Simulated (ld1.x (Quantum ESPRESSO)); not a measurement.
# Pseudopotential generation for Cr: RRKJ, PBE, part 2 of 2

Do these settings give a usable potential? It is generated, then checked for transferability, scattering, ghosts and hardness.

ld1.x (Quantum ESPRESSO) 7.5; PBE, scalar-relativistic. Earlier steps stand in the parts before.

### 3 Testing the new file in other configurations

Cr.test.in reads:

```
 &input
   title='Cr', zed=24., rel=1, dft='PBE', iswitch=2,
   config='[Ar] 3d5 4s1 4p0'
 /
 &test
   file_pseudo='Cr.UPF', nconf=8,
   configts(1)='3d5 4s1 4p0',
   configts(2)='3d5 4s0 4p0',
   configts(3)='3d4 4s0 4p0',
   configts(4)='3d3 4s0 4p0',
   configts(5)='3d5.5 4s0.5 4p0',
   configts(6)='3d4 4s2 4p0',
   configts(7)='3d6 4s0 4p0',
   configts(8)='3d4 4s1 4p0'
 /
```

The run is started by

```
$ ld1.x < Cr.test.in > Cr.test.out
```

Cr.test.out, the pseudopotential blocks, each with the warnings that came before it:

```text
     ---------------------- Testing the pseudopotential ----------------------

     Cr
     scalar relativistic calculation

     atomic number is 24.00   valence charge is  6.00
     dft =PBE   lsd =0 sic =0 latt =0  beta=0.20 tr2=1.0E-14
     mesh =1183 r(mesh) =  99.18097 xmin = -7.00 dx = 0.01250

     n l     nl             e AE (Ry)        e PS (Ry)    De AE-PS (Ry)
     3 2     3D   1( 5.00)       -0.21409       -0.21409        0.00000
     1 0     4S   1( 1.00)       -0.29450       -0.29450        0.00000
     2 1     4P   1( 0.00)       -0.07265       -0.07265       -0.00000

     eps = 1.7E-15  iter = 16

     Etot =   -2101.058399 Ry,   -1050.529200 Ha,  -28586.355814 eV
     Etotps =   -32.473002 Ry,     -16.236501 Ha,    -441.817704 eV

     Ekin =      31.712893 Ry,      15.856446 Ha,     431.475885 eV
     Encl =     -26.526759 Ry,     -13.263379 Ha,    -360.914941 eV
     Ehrt =      18.511217 Ry,       9.255608 Ha,     251.857934 eV
     Ecxc =     -20.602066 Ry,     -10.301033 Ha,    -280.305381 eV
     (Ecc =     -13.214771 Ry,      -6.607386 Ha,    -179.796122 eV)
     Epseu=     -35.568287 Ry,     -17.784144 Ha,    -483.931202 eV

     ---------------------- End of pseudopotential test ----------------------

     ---------------------- Testing the pseudopotential ----------------------

     Cr
     scalar relativistic calculation

     atomic number is 24.00   valence charge is  6.00
     dft =PBE   lsd =0 sic =0 latt =0  beta=0.20 tr2=1.0E-14
     mesh =1183 r(mesh) =  99.18097 xmin = -7.00 dx = 0.01250

     n l     nl             e AE (Ry)        e PS (Ry)    De AE-PS (Ry)
     3 2     3D   1( 5.00)       -0.72577       -0.72389       -0.00188
     1 0     4S   1( 0.00)       -0.73147       -0.73294        0.00148
     2 1     4P   1( 0.00)       -0.44104       -0.44254        0.00150

     eps = 8.8E-15  iter = 14

     Etot =   -2100.551196 Ry,   -1050.275598 Ha,  -28579.454958 eV
     Etotps =   -31.965088 Ry,     -15.982544 Ha,    -434.907173 eV
     dEtot_ae =       0.507204 Ry
     dEtot_ps =       0.507915 Ry,   Delta E=      -0.000711 Ry

     Ekin =      32.688228 Ry,      16.344114 Ha,     444.746006 eV
     Encl =     -22.951843 Ry,     -11.475922 Ha,    -312.275739 eV
     Ehrt =      15.658894 Ry,       7.829447 Ha,     213.050106 eV
     Ecxc =     -20.408441 Ry,     -10.204221 Ha,    -277.670989 eV
     (Ecc =     -13.214771 Ry,      -6.607386 Ha,    -179.796122 eV)
     Epseu=     -36.951925 Ry,     -18.475963 Ha,    -502.756557 eV

     ---------------------- End of pseudopotential test ----------------------

     ---------------------- Testing the pseudopotential ----------------------

     Cr
     scalar relativistic calculation

     atomic number is 24.00   valence charge is  6.00
     dft =PBE   lsd =0 sic =0 latt =0  beta=0.20 tr2=1.0E-14
     mesh =1183 r(mesh) =  99.18097 xmin = -7.00 dx = 0.01250

     n l     nl             e AE (Ry)        e PS (Ry)    De AE-PS (Ry)
     3 2     3D   1( 4.00)       -1.67988       -1.71401        0.03413  !
     1 0     4S   1( 0.00)       -1.37009       -1.37935        0.00925  !
     2 1     4P   1( 0.00)       -0.98872       -0.98996        0.00124

     eps = 7.9E-15  iter = 10

     Etot =   -2099.371357 Ry,   -1049.685678 Ha,  -28563.402430 eV
     Etotps =   -30.771419 Ry,     -15.385710 Ha,    -418.666486 eV
     dEtot_ae =       1.687043 Ry
     dEtot_ps =       1.701583 Ry,   Delta E=      -0.014541 Ry

     Ekin =      29.445734 Ry,      14.722867 Ha,     400.629618 eV
     Encl =     -18.406012 Ry,      -9.203006 Ha,    -250.426547 eV
     Ehrt =      11.090902 Ry,       5.545451 Ha,     150.899413 eV
     Ecxc =     -19.437188 Ry,      -9.718594 Ha,    -264.456410 eV
     (Ecc =     -13.214771 Ry,      -6.607386 Ha,    -179.796122 eV)
     Epseu=     -33.464856 Ry,     -16.732428 Ha,    -455.312560 eV

     ---------------------- End of pseudopotential test ----------------------

     Warning: n=3, l=2 expected 0 nodes, found 1
     ---------------------- Testing the pseudopotential ----------------------

     Cr
     scalar relativistic calculation

     atomic number is 24.00   valence charge is  6.00
     dft =PBE   lsd =0 sic =0 latt =0  beta=0.20 tr2=1.0E-14
     mesh =1183 r(mesh) =  99.18097 xmin = -7.00 dx = 0.01250

     n l     nl             e AE (Ry)        e PS (Ry)    De AE-PS (Ry)
     3 2     3D   1( 3.00)       -2.87533       -2.94627        0.07094  !
     1 0     4S   1( 0.00)       -2.13084       -2.16553        0.03469  !
     2 1     4P   1( 0.00)       -1.66504       -1.66967        0.00462

     eps = 8.7E-15  iter =  7

     Etot =   -2097.111372 Ry,   -1048.555686 Ha,  -28532.653769 eV
     Etotps =   -28.456757 Ry,     -14.228379 Ha,    -387.173907 eV
     dEtot_ae =       3.947027 Ry
     dEtot_ps =       4.016245 Ry,   Delta E=      -0.069218 Ry

     Ekin =      24.056075 Ry,      12.028038 Ha,     327.299577 eV
     Encl =     -13.697382 Ry,      -6.848691 Ha,    -186.362380 eV
     Ehrt =       6.650457 Ry,       3.325229 Ha,      90.484080 eV
     Ecxc =     -18.098635 Ry,      -9.049317 Ha,    -246.244469 eV
     (Ecc =     -13.214771 Ry,      -6.607386 Ha,    -179.796122 eV)
     Epseu=     -27.367273 Ry,     -13.683636 Ha,    -372.350715 eV

     ---------------------- End of pseudopotential test ----------------------

     ---------------------- Testing the pseudopotential ----------------------

     Cr
     scalar relativistic calculation

     atomic number is 24.00   valence charge is  6.00
     dft =PBE   lsd =0 sic =0 latt =0  beta=0.20 tr2=1.0E-14
     mesh =1183 r(mesh) =  99.18097 xmin = -7.00 dx = 0.01250

     n l     nl             e AE (Ry)        e PS (Ry)    De AE-PS (Ry)
     3 2     3D   1( 5.50)       -0.14274       -0.13966       -0.00308
     1 0     4S   1( 0.50)       -0.27284       -0.27542        0.00258
     2 1     4P   1( 0.00)       -0.06427       -0.06622        0.00195

     eps = 5.6E-15  iter = 20

     Etot =   -2101.005039 Ry,   -1050.502520 Ha,  -28585.629816 eV
     Etotps =   -32.418035 Ry,     -16.209018 Ha,    -441.069842 eV
     dEtot_ae =       0.053360 Ry
     dEtot_ps =       0.054967 Ry,   Delta E=      -0.001607 Ry

     Ekin =      32.781144 Ry,      16.390572 Ha,     446.010189 eV
     Encl =     -26.586071 Ry,     -13.293036 Ha,    -361.721928 eV
     Ehrt =      18.923114 Ry,       9.461557 Ha,     257.462077 eV
     Ecxc =     -20.760782 Ry,     -10.380391 Ha,    -282.464833 eV
     (Ecc =     -13.214771 Ry,      -6.607386 Ha,    -179.796122 eV)
     Epseu=     -36.775440 Ry,     -18.387720 Ha,    -500.355347 eV

     ---------------------- End of pseudopotential test ----------------------

     ---------------------- Testing the pseudopotential ----------------------

     Cr
     scalar relativistic calculation

     atomic number is 24.00   valence charge is  6.00
     dft =PBE   lsd =0 sic =0 latt =0  beta=0.20 tr2=1.0E-14
     mesh =1183 r(mesh) =  99.18097 xmin = -7.00 dx = 0.01250

     n l     nl             e AE (Ry)        e PS (Ry)    De AE-PS (Ry)
     3 2     3D   1( 4.00)       -0.44061       -0.46154        0.02093  !
     1 0     4S   1( 2.00)       -0.36103       -0.35977       -0.00126
     2 1     4P   1( 0.00)       -0.10368       -0.10081       -0.00287

     eps = 7.2E-15  iter = 19

     Etot =   -2101.065740 Ry,   -1050.532870 Ha,  -28586.455691 eV
     Etotps =   -32.470259 Ry,     -16.235129 Ha,    -441.780375 eV
     dEtot_ae =      -0.007341 Ry
     dEtot_ps =       0.002744 Ry,   Delta E=      -0.010085 Ry

     Ekin =      28.482761 Ry,      14.241381 Ha,     387.527707 eV
     Encl =     -26.337985 Ry,     -13.168993 Ha,    -358.346543 eV
     Ehrt =      17.288394 Ry,       8.644197 Ha,     235.220586 eV
     Ecxc =     -20.118627 Ry,     -10.059313 Ha,    -273.727864 eV
     (Ecc =     -13.214771 Ry,      -6.607386 Ha,    -179.796122 eV)
     Epseu=     -31.784802 Ry,     -15.892401 Ha,    -432.454261 eV

     ---------------------- End of pseudopotential test ----------------------

     ---------------------- Testing the pseudopotential ----------------------

     Cr
     scalar relativistic calculation

     atomic number is 24.00   valence charge is  6.00
     dft =PBE   lsd =0 sic =0 latt =0  beta=0.20 tr2=1.0E-14
     mesh =1183 r(mesh) =  99.18097 xmin = -7.00 dx = 0.01250

     n l     nl             e AE (Ry)        e PS (Ry)    De AE-PS (Ry)
     3 2     3D   1( 6.00)       -0.09794       -0.09615       -0.00179
     1 0     4S   1( 0.00)       -0.26129       -0.26787        0.00658  !
     2 1     4P   1( 0.00)       -0.06238       -0.06699        0.00460

     eps = 9.9E-15  iter = 23

     Etot =   -2100.931120 Ry,   -1050.465560 Ha,  -28584.624093 eV
     Etotps =   -32.340489 Ry,     -16.170244 Ha,    -440.014766 eV
     dEtot_ae =       0.127279 Ry
     dEtot_ps =       0.132514 Ry,   Delta E=      -0.005234 Ry

     Ekin =      33.616029 Ry,      16.808014 Ha,     457.369373 eV
     Encl =     -26.562472 Ry,     -13.281236 Ha,    -361.400844 eV
     Ehrt =      19.178307 Ry,       9.589154 Ha,     260.934161 eV
     Ecxc =     -20.873169 Ry,     -10.436584 Ha,    -283.993926 eV
     (Ecc =     -13.214771 Ry,      -6.607386 Ha,    -179.796122 eV)
     Epseu=     -37.699184 Ry,     -18.849592 Ha,    -512.923530 eV

     ---------------------- End of pseudopotential test ----------------------

     ---------------------- Testing the pseudopotential ----------------------

     Cr
     scalar relativistic calculation

     atomic number is 24.00   valence charge is  6.00
     dft =PBE   lsd =0 sic =0 latt =0  beta=0.20 tr2=1.0E-14
     mesh =1183 r(mesh) =  99.18097 xmin = -7.00 dx = 0.01250

     n l     nl             e AE (Ry)        e PS (Ry)    De AE-PS (Ry)
     3 2     3D   1( 4.00)       -1.01463       -1.03838        0.02375  !
     1 0     4S   1( 1.00)       -0.83821       -0.83940        0.00120
     2 1     4P   1( 0.00)       -0.51648       -0.51351       -0.00297

     eps = 5.0E-15  iter = 16

     Etot =   -2100.471365 Ry,   -1050.235683 Ha,  -28578.368807 eV
     Etotps =   -31.876171 Ry,     -15.938086 Ha,    -433.697406 eV
     dEtot_ae =       0.587034 Ry
     dEtot_ps =       0.596831 Ry,   Delta E=      -0.009797 Ry

     Ekin =      28.936204 Ry,      14.468102 Ha,     393.697109 eV
     Encl =     -22.651266 Ry,     -11.325633 Ha,    -308.186175 eV
     Ehrt =      14.154272 Ry,       7.077136 Ha,     192.578679 eV
     Ecxc =     -19.792015 Ry,      -9.896008 Ha,    -269.284087 eV
     (Ecc =     -13.214771 Ry,      -6.607386 Ha,    -179.796122 eV)
     Epseu=     -32.523366 Ry,     -16.261683 Ha,    -442.502933 eV

     ---------------------- End of pseudopotential test ----------------------
```

Energies count from the reference configuration 3d5 4s1 4p0; the error is all-electron less pseudo. A star marks tests that logged a warning.

| valence configuration | charge | ΔE all-electron (eV) | error AE − PS (meV) |
| --- | --- | --- | --- |
| 3d5 4s0 4p0 | +1 | 6.901 | -9.7 |
| 3d4 4s0 4p0 | +2 | 22.953 | -198 |
| 3d3 4s0 4p0 * | +3 | 53.702 | -942 |
| 3d5.5 4s0.5 4p0 | 0 | 0.726 | -22 |
| 3d4 4s2 4p0 | 0 | -0.100 | -137 |
| 3d6 4s0 4p0 | 0 | 1.732 | -71 |
| 3d4 4s1 4p0 | +1 | 7.987 | -133 |

### 4 Does it scatter like the atom?

Taken from the files of the generation run. The phase is arctan(r·u′/u) with u = r·R, unwrapped, with energies in Ry. A pole is an energy at which the radial function vanishes at the test radius. The pseudo phase is shifted by a multiple of π to meet the all-electron one at the reference energy. Levels narrower than the energy grid can be missing from the poles. The last column is the largest difference on the grid between −1 and +1 Ry.

| channel | radius (bohr) | reference (Ry) | poles AE | poles PS | window around the reference with phases within 0.05 rad (Ry) | largest difference near zero (rad) |
| --- | --- | --- | --- | --- | --- | --- |
| s | 3.09 | -0.29 | 0.93 | 0.88, 4.82 | below 1.9 | 0.009 |
| p | 3.09 | -0.07 | 1.69 | 1.65 | below 3.3 | 0.005 |
| d | 3.09 | -0.21 | -0.10, 3.07 | -0.09, 4.06 | below 0.5 | 0.165 |

Phases (rad) along the scan:

| E (Ry) | d AE | d PS | s AE | s PS |
| --- | --- | --- | --- | --- |
| -2.00 | 1.349 | 1.350 | 1.293 | 1.292 |
| -1.52 | 1.318 | 1.319 | 1.226 | 1.224 |
| -1.04 | 1.264 | 1.268 | 1.082 | 1.080 |
| -0.56 | 1.113 | 1.121 | 0.564 | 0.562 |
| -0.08 | -1.605 | -1.597 | -0.956 | -0.957 |
| 0.40 | -1.946 | -1.910 | -1.415 | -1.420 |
| 0.88 | -2.338 | -2.173 | -1.561 | -1.571 |
| 1.36 | -3.617 | -2.933 | -1.647 | -1.665 |
| 1.84 | -4.363 | -4.044 | -1.724 | -1.766 |
| 2.32 | -4.573 | -4.417 | -1.825 | -1.956 |
| 2.80 | -4.672 | -4.560 | -2.023 | -2.806 |
| 3.28 | -4.739 | -4.636 | -2.710 | -4.256 |
| 3.76 | -4.800 | -4.687 | -4.021 | -4.535 |
| 4.24 | -4.873 | -4.726 | -4.407 | -4.639 |
| 4.72 | -4.997 | -4.760 | -4.540 | -4.701 |

### 5 Plane-wave convergence, by spherical Bessel functions

A separate test, outside the generator: the pseudo-atom's Hamiltonian at the reference potential is diagonalised in spherical Bessel functions j_l(qr) that vanish at 20 bohr, with q² up to the cutoff.

All-electron valence levels (Ry): 4p -0.0727, 3d -0.2141, 4s -0.2945. The lowest levels of each channel (Ry) by cutoff; the last column sums, over occupied levels, occupation times the distance from the level at 400 Ry. A positive value at high cutoff is not a bound level.

| cutoff (Ry) | p #1 | d #1 | s #1 | f #1 | Σ f·Δε (mRy) |
| --- | --- | --- | --- | --- | --- |
| 8 | -0.0720 | 0.0504 | -0.2928 | 0.1056 | 1324.2 |
| 12 | -0.0725 | 0.0503 | -0.2935 | 0.1056 | 1322.9 |
| 18 | -0.0726 | 0.0495 | -0.2944 | 0.1056 | 1317.8 |
| 21 | -0.0726 | 0.0481 | -0.2944 | 0.1056 | 1311.3 |
| 30 | -0.0726 | -0.0567 | -0.2945 | 0.1056 | 786.9 |
| 40 | -0.0726 | -0.2047 | -0.2945 | 0.1056 | 46.8 |
| 50 | -0.0726 | -0.2137 | -0.2945 | 0.1056 | 2.2 |
| 55 | -0.0726 | -0.2137 | -0.2945 | 0.1056 | 2.1 |
| 70 | -0.0726 | -0.2140 | -0.2945 | 0.1056 | 0.4 |
| 90 | -0.0726 | -0.2141 | -0.2945 | 0.1056 | 0.2 |
| 400 | -0.0726 | -0.2141 | -0.2945 | 0.1056 | 0.0 |

The sum stays within 10 mRy from 50 Ry and within 1 mRy from 70 Ry. The sum leaves out empty levels, which can need more. Ghost test: no level below the all-electron spectrum of its channel (p, d, s, f tested).

### 6 Summary of results

This closing draws on all 2 parts.

| quantity | value |
| --- | --- |
| cutoffs for 10 and 1 mRy, occupied levels | 50 Ry and 70 Ry |
| bound ghosts | none found |
| largest test error (AE − PS) | -942 meV, for 3d3 4s0 4p0 (this test logged a warning) |
| largest phase difference near zero energy, channels read | 0.165 rad |

In words: By total energies transferability is poor: the largest error is 942 meV on 53.7 eV, for 3d3 4s0 4p0. That test lies far up in energy; among those under 40 eV, nearer to bonding, the largest error is 198 meV. The potential is of middling hardness: the looser tolerance needs 50 Ry. The slowest occupied level is 3d: taken alone it needs 50 Ry to come within 1 mRy, against 15 Ry for 4s. The Bessel-basis test finds no level below the valence levels. Near zero energy the largest phase difference among the channels read is 0.16 rad, in the d channel.

The run behind this took 1.1 s on one thread of Arm Neoverse V2. The machine was shared with other jobs, which can slow a run.
